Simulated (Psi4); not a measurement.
# GeH2F (SMILES [F][GeH2]) at UPBE/cc-pVTZ (sweep point 5)

What is the vertical electron affinity of GeH2F at UPBE/cc-pVTZ (sweep point 5)? 

Program for the calculation: Psi4 1.11.

4 further runs of the same task are left out: 4 set aside as unsound or not needed.

## (1) The system as given

The species is GeH2F (4 atoms), meant as a doublet with charge 0. SMILES: `[F][GeH2]`. The shape is that of a PBE0-D4/def2-TZVP optimisation.

Bond lengths: F1–Ge2 1.745 Å, Ge2–H3 1.549 Å, Ge2–H4 1.549 Å. Angles: F1–Ge2–H3 105.4°, F1–Ge2–H4 105.4°, H3–Ge2–H4 113.3°.

## (2) A single-point energy at UPBE/cc-pVTZ (sweep point 5)

Input file job.dat:

```
memory 1.6 GB

molecule {
  0 2
  F      0.138200    -0.585400     1.442000
  Ge     0.305700    -0.223200    -0.257100
  H     -1.078800    -0.527800    -0.882000
  H      0.690400     1.276000    -0.323100
  symmetry c1
}

set {
  basis cc-pVTZ
  reference uks
  puream true
  scf_type pk
  dft_radial_points 75
  dft_spherical_points 302
  maxiter 150
}

energy("pbe")
```

Launch:

```
psi4 job.dat job.out -n 1
```

job.out:

```text
[...]
  Running in c1 symmetry.
[...]
  Nuclear repulsion =  113.015982835607062
[...]
  Multiplicity = 2
[...]
  Nalpha       = 22
  Nbeta        = 21
[...]
    Number of basis functions: 101
[...]
   @UKS iter   1: -2176.42803501474918   -1.94493e+00   2.16295e-02 ADIIS/DIIS
[...]
   @UKS iter   9: -2177.69305208961941   -5.32809e-08   4.36546e-07 DIIS
[...]
   @S^2 Observed:                7.513095513E-01
[...]
    Orbital Energies [Eh]
    ---------------------
    Alpha Occupied:
       1A   -397.100161     2A    -49.206560     3A    -43.820628
       4A    -43.819663     5A    -43.818681     6A    -24.232488
       7A     -6.004799     8A     -4.221487     9A     -4.219901
      10A     -4.216106    11A     -1.142643    12A     -1.127790
      13A     -1.125660    14A     -1.124138    15A     -1.124058
      16A     -1.036438    17A     -0.513265    18A     -0.380492
      19A     -0.366870    20A     -0.351950    21A     -0.305675
      22A     -0.202970
    Alpha Virtual:
      23A     -0.044598    24A      0.005839    25A      0.027070
[...]
  @UKS Final Energy: -2177.69305208961941
   => Energetics <=
    Nuclear Repulsion Energy =            113.0159828356070619
    One-Electron Energy =               -3259.8535709499560653
    Two-Electron Energy =                1058.9347176670153203
    DFT Exchange-Correlation Energy =     -89.7901816422859582
    Empirical Dispersion Energy =           0.0000000000000000
    VV10 Nonlocal Energy =                  0.0000000000000000
    Total Energy =                      -2177.6930520896194139
[...]
 Multipole Moments:
 ------------------------------------------------------------------------------------
     Multipole            Electronic (a.u.)      Nuclear  (a.u.)        Total (a.u.)
 ------------------------------------------------------------------------------------
 L = 1.  Multiply by 2.5417464519 to convert [e a0] to [Debye]
 Dipole X            :          1.1949395           -1.1518731            0.0430663
 Dipole Y            :         -0.7894565            0.9567052            0.1672487
 Dipole Z            :         -1.2340905            0.5581968           -0.6758937
 Magnitude           :                                                    0.6976096
[...]
```

Wall time 17 s (1 thread of Intel Xeon Platinum 8488C (Sapphire Rapids), shared host); peak memory 1.4 GiB.

## (3) The singlet anion at the same level

Input file calc.in:

```
memory 1600 MB

molecule {
  -1 1
  F      0.138200    -0.585400     1.442000
  Ge     0.305700    -0.223200    -0.257100
  H     -1.078800    -0.527800    -0.882000
  H      0.690400     1.276000    -0.323100
  symmetry c1
}

set {
  basis                cc-pVTZ
  reference            rks
  puream               true
  scf_type             pk
  dft_radial_points    75
  dft_spherical_points 302
}

e_tot = energy("pbe")
```

Launch:

```
psi4 -i calc.in -o calc.out -n 1
```

calc.out:

```text
[...]
  Running in c1 symmetry.
[...]
  Nuclear repulsion =  113.015982835607062
[...]
  Multiplicity = 1
[...]
  Nalpha       = 22
  Nbeta        = 22
[...]
    Number of basis functions: 101
[...]
   @RKS iter   1: -2176.13789672874600   -1.65479e+00   2.30116e-02 DIIS/ADIIS
[...]
   @RKS iter   9: -2177.73075250344982   -8.93174e-08   6.05992e-07 DIIS
[...]
    Orbital Energies [Eh]
    ---------------------
    Doubly Occupied:
       1A   -396.816274     2A    -48.924454     3A    -43.537885
       4A    -43.537146     5A    -43.536587     6A    -23.988324
       7A     -5.722107     8A     -3.939389     9A     -3.935927
      10A     -3.933096    11A     -0.870032    12A     -0.845542
      13A     -0.842265    14A     -0.840035    15A     -0.839597
      16A     -0.789705    17A     -0.256414    18A     -0.138647
      19A     -0.130464    20A     -0.113670    21A     -0.064370
      22A      0.075699
[...]
  @RKS Final Energy: -2177.73075250344982
   => Energetics <=
    Nuclear Repulsion Energy =            113.0159828356070619
    One-Electron Energy =               -3271.3548908938701061
    Two-Electron Energy =                1070.6391918432673265
    DFT Exchange-Correlation Energy =     -90.0310362884544020
    Empirical Dispersion Energy =           0.0000000000000000
    VV10 Nonlocal Energy =                  0.0000000000000000
    Total Energy =                      -2177.7307525034498212
[...]
 Multipole Moments:
 ------------------------------------------------------------------------------------
     Multipole            Electronic (a.u.)      Nuclear  (a.u.)        Total (a.u.)
 ------------------------------------------------------------------------------------
 L = 1.  Multiply by 2.5417464519 to convert [e a0] to [Debye]
 Dipole X            :          0.9079878           -1.1518731           -0.2438853
 Dipole Y            :         -0.7754811            0.9567052            0.1812241
 Dipole Z            :         -0.3707713            0.5581968            0.1874255
 Magnitude           :                                                    0.3570021
[...]
```

Run time: 15 s. Hardware: 1 thread of Intel Xeon Platinum 8488C (Sapphire Rapids), shared host; peak memory 1.4 GiB.

## (4) What came out

At UPBE/cc-pVTZ (sweep point 5):

| quantity | value |
| --- | --- |
| doublet GeH2F: total energy | -2177.69305 Eh |
| doublet GeH2F: dipole moment | 1.77 D |
| doublet GeH2F: HOMO energy (highest over α and β) | -5.52 eV |
| doublet GeH2F: LUMO energy (lowest over α and β) | -4.12 eV |
| doublet GeH2F: ⟨S²⟩ | 0.751 |
| singlet anion: total energy | -2177.73075 Eh |
| singlet anion: HOMO energy | 2.06 eV |
| singlet anion: LUMO energy | 4.93 eV |
| singlet anion: HOMO–LUMO gap (to an unbound level, set by the basis) | 2.87 eV |
| vertical electron affinity (to the singlet anion) | 1.026 eV |

**Reading.** At fixed nuclei the extra electron is bound by 1.03 eV (99 kJ/mol). The basis has no diffuse functions, so the error can be as large as this value. The HOMO (singlet anion) lies at positive energy, 2.06 eV, as semi-local functionals often give for anions; only total energies tell whether the electron is bound.
